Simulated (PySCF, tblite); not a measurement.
# C₃H₉AlClFS: dynamics, then NMR shifts on frames

How do NMR shifts of C₃H₉AlClFS (`C[S@@+](CF)[AlH2-][CH2]Cl`) change as the atoms move?

The runs use tblite 0.8.0 and PySCF 2.14.0, with density-fitted response routines of our own; the level of theory stands in each step. All values are computed, except where a source is named. Atoms are numbered from 0 throughout.

## (1) Starting geometry

16 atoms, charge 0, multiplicity 1; geometry from: GFN2-xTB.

Bonds of the start (Å): C0–S1 1.81, S1–C2 1.84, C2–F3 1.35, S1–Al4 2.54, Al4–C5 2.04, C5–Cl6 1.81, C0–H7 1.09, C0–H8 1.09, C0–H9 1.09, C2–H10 1.09, C2–H11 1.09, Al4–H12 1.56, Al4–H13 1.54, C5–H14 1.09, C5–H15 1.09.

## (2) Dynamics with GFN2-xTB

What the job is given:

```
{"job": {"kind": "md", "xc": "GFN2-xTB", "basis": "xTB", "temperature": 200, "steps": 2000, "every": 50, "frames": 5}, "charge": 0, "multiplicity": 1}
C      1.401468     1.620013     0.310177
S      1.212540     0.150904    -0.736821
C      1.346792    -1.100826     0.609267
F      0.994435    -2.315851     0.140507
Al    -1.254396     0.400981    -1.287583
C     -2.070180    -1.126878    -0.216093
Cl    -1.903826     0.018731     1.173104
H      0.529396     1.742480     0.949825
H      2.310350     1.521243     0.895633
H      1.484884     2.467830    -0.362443
H      0.670606    -0.832875     1.426659
H      2.390432    -1.150322     0.933876
H     -1.260945     1.899464    -0.850890
H     -1.110155     0.103577    -2.793090
H     -1.606003    -2.064037     0.098844
H     -3.142999    -1.325488    -0.302382
```

Level: GFN2-xTB Langevin dynamics, gas phase.

Run with:

```sh
$ OMP_NUM_THREADS=1 python probes_run.py task.json out
```

This one command runs all jobs of the session in turn.

The program printed:

```text
t/fs     T/K      E/eV
    0.0   162.6   -669.35239
   25.0   125.4   -669.18862
   50.0   125.0   -669.17915
   75.0    99.5   -669.17470
  100.0   165.7   -669.19418
  125.0   168.5   -669.15643
  150.0   110.0   -669.06814
  175.0   123.0   -669.11215
  200.0   190.9   -669.10360
  225.0   170.7   -669.10563
  250.0   211.6   -669.00000
  275.0   214.7   -669.09845
  300.0   193.9   -668.99985
  325.0   249.5   -669.10594
  350.0   251.3   -669.07616
  375.0   197.6   -669.17053
  400.0   185.2   -669.12296
  425.0   181.7   -669.14066
  450.0   218.6   -669.15914
  475.0   176.8   -669.16907
  500.0   157.7   -669.24941
  525.0   185.7   -669.21949
  550.0   248.3   -669.26897
  575.0   228.7   -669.24081
  600.0   193.3   -669.23929
  625.0   156.9   -669.33582
  650.0   171.7   -669.30102
  675.0   210.0   -669.46652
  700.0   228.0   -669.53619
  725.0   232.2   -669.52164
  750.0   152.8   -669.44020
  775.0   174.0   -669.45820
  800.0   170.3   -669.36232
  825.0   115.6   -669.26245
  850.0   148.1   -669.43497
  875.0   148.7   -669.36078
  900.0   213.9   -669.42940
  925.0   195.0   -669.36163
  950.0   174.5   -669.35170
  975.0   251.2   -669.45892
 1000.0   171.7   -669.36360
```

Distance from the start (root mean square after alignment): 0 fs 0.00 Å, 200 fs 0.38 Å, 400 fs 0.75 Å, 600 fs 1.00 Å, 800 fs 1.22 Å, 1000 fs 1.04 Å.

Positions (Å) and forces (eV/Å) at 1000 fs:

```xyz
16

C     1.568    1.692    0.882    1.925   -2.296    1.481
S     1.148    0.281   -0.159   -0.884   -0.090    0.020
C     1.435   -0.978    1.140    1.032   -0.048   -0.476
F     1.548   -2.177    0.522   -0.043   -0.022    0.234
Al   -1.280    0.736    0.478   -0.309   -0.570   -0.005
C    -2.089   -1.104    0.033    0.600   -0.434    0.992
Cl   -3.444   -0.067    0.659   -0.064    0.267   -0.108
H     1.255    1.392    1.917   -0.031    0.867   -0.890
H     2.686    1.637    0.875   -0.758    0.730    0.046
H     1.173    2.580    0.505   -0.551    1.136   -0.330
H     0.691   -1.039    1.915   -0.826    0.047    0.132
H     2.401   -0.729    1.609    0.018   -0.184   -0.160
H    -0.974    1.040    1.960    0.098   -0.057    0.241
H    -1.301    1.961   -0.479   -0.030   -0.044   -0.126
H    -2.199   -2.096    0.568    0.166    0.946   -0.617
H    -2.260   -1.251   -1.022   -0.344   -0.248   -0.433
```

## (3) NMR shieldings: 250 fs, PBE0/pcSseg-1

What the job is given:

```
{"job": {"kind": "nmr", "xc": "PBE0", "basis": "pcSseg-1", "pop": false}, "charge": 0, "multiplicity": 1}
C      1.575100     1.452800     0.151500
S      0.950100    -0.152400    -0.525400
C      0.887700    -1.217900     0.958000
F      0.855600    -2.473100     0.467200
Al    -1.527700     0.513600    -1.019300
C     -2.268600    -1.277900    -0.400600
Cl    -2.499800    -0.208000     1.058900
H      0.927300     1.648300     0.923200
H      2.588800     1.376200     0.557500
H      1.518500     2.188400    -0.690900
H     -0.046400    -1.052200     1.463200
H      1.828800    -1.115300     1.567200
H     -1.221100     1.870300    -0.235500
H     -1.462500     0.799200    -2.521800
H     -1.687200    -2.169500    -0.113000
H     -3.229900    -1.771900    -0.573100
```

With the program's defaults for keys left out, this is: GIAO PBE0/pcSseg-1 NMR shielding, non-relativistic, gas phase.

The program printed:

```text
coarse grid: 14800 points
cycle   1  E = -1319.5160130812  dE =  4.695e-01  |g| = 5.068e-01  |ddm| = 3.485e+00
cycle   2  E = -1319.4927848825  dE =  2.323e-02  |g| = 6.747e-01  |ddm| = 8.137e-01
cycle   3  E = -1319.5673538775  dE = -7.457e-02  |g| = 6.751e-02  |ddm| = 4.119e-01
cycle   4  E = -1319.5681607960  dE = -8.069e-04  |g| = 1.619e-02  |ddm| = 6.546e-02
cycle   5  E = -1319.5682065121  dE = -4.572e-05  |g| = 6.316e-03  |ddm| = 1.961e-02
cycle   6  E = -1319.5682164029  dE = -9.891e-06  |g| = 1.630e-03  |ddm| = 6.987e-03
final grid: 128960 points
cycle   7  E = -1319.6166842559  dE = -3.094e-05  |g| = 9.754e-03  |ddm| = 2.554e-02
cycle   8  E = -1319.6166704144  dE =  1.384e-05  |g| = 1.231e-02  |ddm| = 1.645e-02
cycle   9  E = -1319.6167060131  dE = -3.560e-05  |g| = 9.788e-04  |ddm| = 9.651e-03
cycle  10  E = -1319.6167061651  dE = -1.520e-07  |g| = 2.557e-04  |ddm| = 9.651e-04
cycle  11  E = -1319.6167061756  dE = -1.049e-08  |g| = 6.420e-05  |ddm| = 2.171e-04
cycle  12  E = -1319.6167061765  dE = -8.836e-10  |g| = 1.645e-05  |ddm| = 7.929e-05
converged SCF energy = -1319.6167061765

GIAO shielding tensors (ppm)
atom      isotropic    diamagn.    paramagn.     s11        s22        s33       span
  0 C      162.731     252.938     -90.207    140.119    165.190    182.883     42.764
  1 S      542.009    1057.993    -515.984    362.389    509.462    754.177    391.787
  2 C       95.650     247.420    -151.770     52.407     84.617    149.925     97.518
  3 F      399.441     471.236     -71.795    355.288    373.641    469.395    114.107
  4 Al     434.652     790.669    -356.017    379.971    437.579    486.405    106.433
  5 C      157.945     255.822     -97.876    113.329    155.707    204.800     91.471
  6 Cl     911.838    1148.131    -236.292    884.486    924.933    926.096     41.610
  7 H       30.683      32.986      -2.303     24.747     30.272     37.032     12.285
  8 H       29.407      29.030       0.377     24.268     26.920     37.032     12.765
  9 H       28.758      28.497       0.261     23.479     25.931     36.864     13.385
 10 H       25.496      30.396      -4.901     22.182     26.299     28.006      5.824
 11 H       25.428      28.163      -2.735     20.575     25.977     29.731      9.156
 12 H       26.556      28.801      -2.245     24.190     26.113     29.366      5.176
 13 H       26.825      28.527      -1.701     23.300     24.303     32.874      9.573
 14 H       28.741      32.277      -3.535     23.442     29.184     33.598     10.155
 15 H       28.659      29.692      -1.033     22.616     27.288     36.074     13.458
```

It took 93 s on 1 thread of Intel Xeon at 2.50GHz, shared host; peak memory 0.84 GiB.

The references, computed at this level on geometries of the same kind, shield at (ppm): 1H TMS 31.72, 13C TMS 186.9, 19F CFCl3 170.9, 33S CS2 504, 27Al AlH4- 490.0, 35Cl HCl 950. Their shielding less the atom's gives the shift. The references are single molecules in the gas phase, so shifts against H2O, NH3, PH3, H3PO4 or CFCl3 are not on the usual liquid scales and can be off by tens of ppm. Shifts against hydride references such as AlH4− lie on their own scale. Each atom is listed at this fixed geometry, with no averaging over motion; a spectrum would average atoms that exchange fast.

| atoms | environment | σ (ppm) | δ (ppm) |
| --- | --- | --- | --- |
| C2 | sp3 CH2 bonded to F and S | 95.6 | 91.3 |
| C5 | sp3 CH2 bonded to Al and Cl | 157.9 | 29.0 |
| C0 | methyl carbon bonded to S | 162.7 | 24.2 |
| H11 | hydrogen on an sp3 CH2 bonded to F and S | 25.43 | 6.29 |
| H10 | hydrogen on an sp3 CH2 bonded to F and S | 25.50 | 6.22 |
| H12 |  | 26.56 | 5.16 |
| H13 |  | 26.83 | 4.89 |
| H15 | hydrogen on an sp3 CH2 bonded to Al and Cl | 28.66 | 3.06 |
| H14 | hydrogen on an sp3 CH2 bonded to Al and Cl | 28.74 | 2.98 |
| H9 | hydrogen on a methyl carbon bonded to S | 28.76 | 2.96 |
| H8 | hydrogen on a methyl carbon bonded to S | 29.41 | 2.31 |
| H7 | hydrogen on a methyl carbon bonded to S | 30.68 | 1.03 |
| S1 | sulfur bonded to 2 C, Al | 542 | -38 |
| F3 | fluorine on an sp3 carbon | 399.4 | -228.5 |
| Al4 |  | 434.7 | 55.3 |
| Cl6 |  | 912 | 38 |

The fields below are evaluated on a grid from the run's orbitals.

Frontier orbitals at PBE0/pcSseg-1, with the share of their density that lies nearest to each atom:

| orbital | energy (eV) | lies on |
| --- | --- | --- |
| HOMO | -6.51 | H12, H13 about 26 % each; Cl6 19 %; C5 14 % |
| LUMO | -0.43 | S1 31 %; C0, C2 about 9 % each; Al4 8 % |

ELF in a plane through or near 8 of the atoms.

Ten even steps from '0' (0.00) to '9' (1.00):
```
0000000000000000000000000000
0000000000000000000000000000
0000000000000000000000000000
0000000003300132000000000000
0000000069961255200000000000
0000000089995454200000000000
0000000028991031008971000000
0000000000463230069982000000
0000099720268610079974640000
0000599975756740265369993000
0000499954877851485379994000
0000045621545620049878970000
0000004999500208623631100000
0000007999501406720210000000
0000004998102431133100000000
0000000231001222454100000000
0000000000000001221000000000
0000000000000000000000000000
0000000000000000000000000000
0000000000000000000000000000
```
The map spans 12.3 Å across and 10.1 Å up, centred on the molecule. Atoms in the plane (x, y in Å): C0 (-2.3, -0.6), C2 (-0.5, 1.7), Al4 (1.1, -1.5), C5 (2.4, 0.0), H8 (-3.2, 0.0), H9 (-2.4, -1.6), H14 (2.3, 1.0), H15 (3.5, 0.0).

On the surface of density 0.002 e/bohr³ the electrostatic potential runs from -1.19 to 1.80 V.

## (4) Nuclear shieldings: 425 fs, PBE0/pcSseg-1

What the job is given:

```
{"job": {"kind": "nmr", "xc": "PBE0", "basis": "pcSseg-1", "pop": false}, "charge": 0, "multiplicity": 1}
C      1.580900     1.372400     0.260500
S      0.920400    -0.210700    -0.375000
C      0.484200    -1.008800     1.227900
F      0.154800    -2.287000     0.997100
Al    -1.600000     0.380200    -0.474300
C     -2.429300    -1.456800    -0.285800
Cl    -3.223000    -0.506000     1.079200
H      0.889900     1.716700     1.041000
H      2.627100     1.252200     0.583700
H      1.437100     2.142700    -0.513700
H     -0.474300    -0.580100     1.623800
H      1.295200    -0.896600     1.931700
H     -1.300300     1.411500     0.654200
H     -1.731700     0.860500    -2.006600
H     -2.136100    -2.313200     0.234500
H     -3.278800    -1.620600    -1.023100
```

Level: GIAO PBE0/pcSseg-1 NMR shielding, non-relativistic, gas phase.

The program printed:

```text
coarse grid: 14800 points
cycle   1  E = -1319.5278184879  dE =  4.704e-01  |g| = 4.904e-01  |ddm| = 3.485e+00
cycle   2  E = -1319.5056629641  dE =  2.216e-02  |g| = 6.545e-01  |ddm| = 7.931e-01
cycle   3  E = -1319.5757361375  dE = -7.007e-02  |g| = 6.543e-02  |ddm| = 4.014e-01
cycle   4  E = -1319.5764890413  dE = -7.529e-04  |g| = 1.647e-02  |ddm| = 6.723e-02
cycle   5  E = -1319.5765383253  dE = -4.928e-05  |g| = 5.295e-03  |ddm| = 2.015e-02
cycle   6  E = -1319.5765448898  dE = -6.564e-06  |g| = 1.721e-03  |ddm| = 6.652e-03
final grid: 128960 points
cycle   7  E = -1319.6256013281  dE = -3.703e-05  |g| = 9.601e-03  |ddm| = 2.790e-02
cycle   8  E = -1319.6255876982  dE =  1.363e-05  |g| = 1.221e-02  |ddm| = 1.668e-02
cycle   9  E = -1319.6256222291  dE = -3.453e-05  |g| = 9.188e-04  |ddm| = 9.562e-03
cycle  10  E = -1319.6256223618  dE = -1.327e-07  |g| = 2.590e-04  |ddm| = 9.467e-04
cycle  11  E = -1319.6256223727  dE = -1.090e-08  |g| = 7.109e-05  |ddm| = 2.330e-04
cycle  12  E = -1319.6256223738  dE = -1.103e-09  |g| = 1.639e-05  |ddm| = 8.432e-05
cycle  13  E = -1319.6256223739  dE = -5.934e-11  |g| = 4.460e-06  |ddm| = 2.109e-05
converged SCF energy = -1319.6256223739

GIAO shielding tensors (ppm)
atom      isotropic    diamagn.    paramagn.     s11        s22        s33       span
  0 C      166.630     253.635     -87.006    153.413    156.971    189.505     36.091
  1 S      553.912    1057.965    -504.052    386.997    517.006    757.734    370.737
  2 C       92.974     249.493    -156.519     48.882     86.009    144.032     95.150
  3 F      398.780     471.557     -72.777    350.538    370.970    474.832    124.294
  4 Al     453.422     791.958    -338.537    395.192    418.370    546.703    151.511
  5 C      151.195     255.357    -104.162    123.327    143.195    187.062     63.735
  6 Cl     937.358    1146.561    -209.203    851.387    935.409   1025.279    173.892
  7 H       29.253      30.742      -1.489     24.093     28.805     34.861     10.768
  8 H       28.968      28.532       0.436     23.104     26.315     37.486     14.382
  9 H       29.265      29.414      -0.149     24.180     26.508     37.107     12.927
 10 H       24.978      29.375      -4.396     23.476     24.703     26.755      3.279
 11 H       26.455      29.823      -3.367     21.885     27.027     30.455      8.570
 12 H       27.408      29.553      -2.145     23.954     27.466     30.805      6.851
 13 H       26.619      28.231      -1.612     22.928     24.702     32.227      9.299
 14 H       28.812      32.547      -3.735     25.435     26.634     34.368      8.933
 15 H       27.903      28.833      -0.930     22.458     26.460     34.791     12.333
```

Run time: 66 s. Hardware: 1 thread of Intel Xeon at 2.50GHz, shared host; peak memory 0.85 GiB.

This run: δ C2 94.0, C5 35.7, C0 20.3, S1 -50, H10 6.74, H11 5.26 ppm.

(Continued in part 2 of 2.)
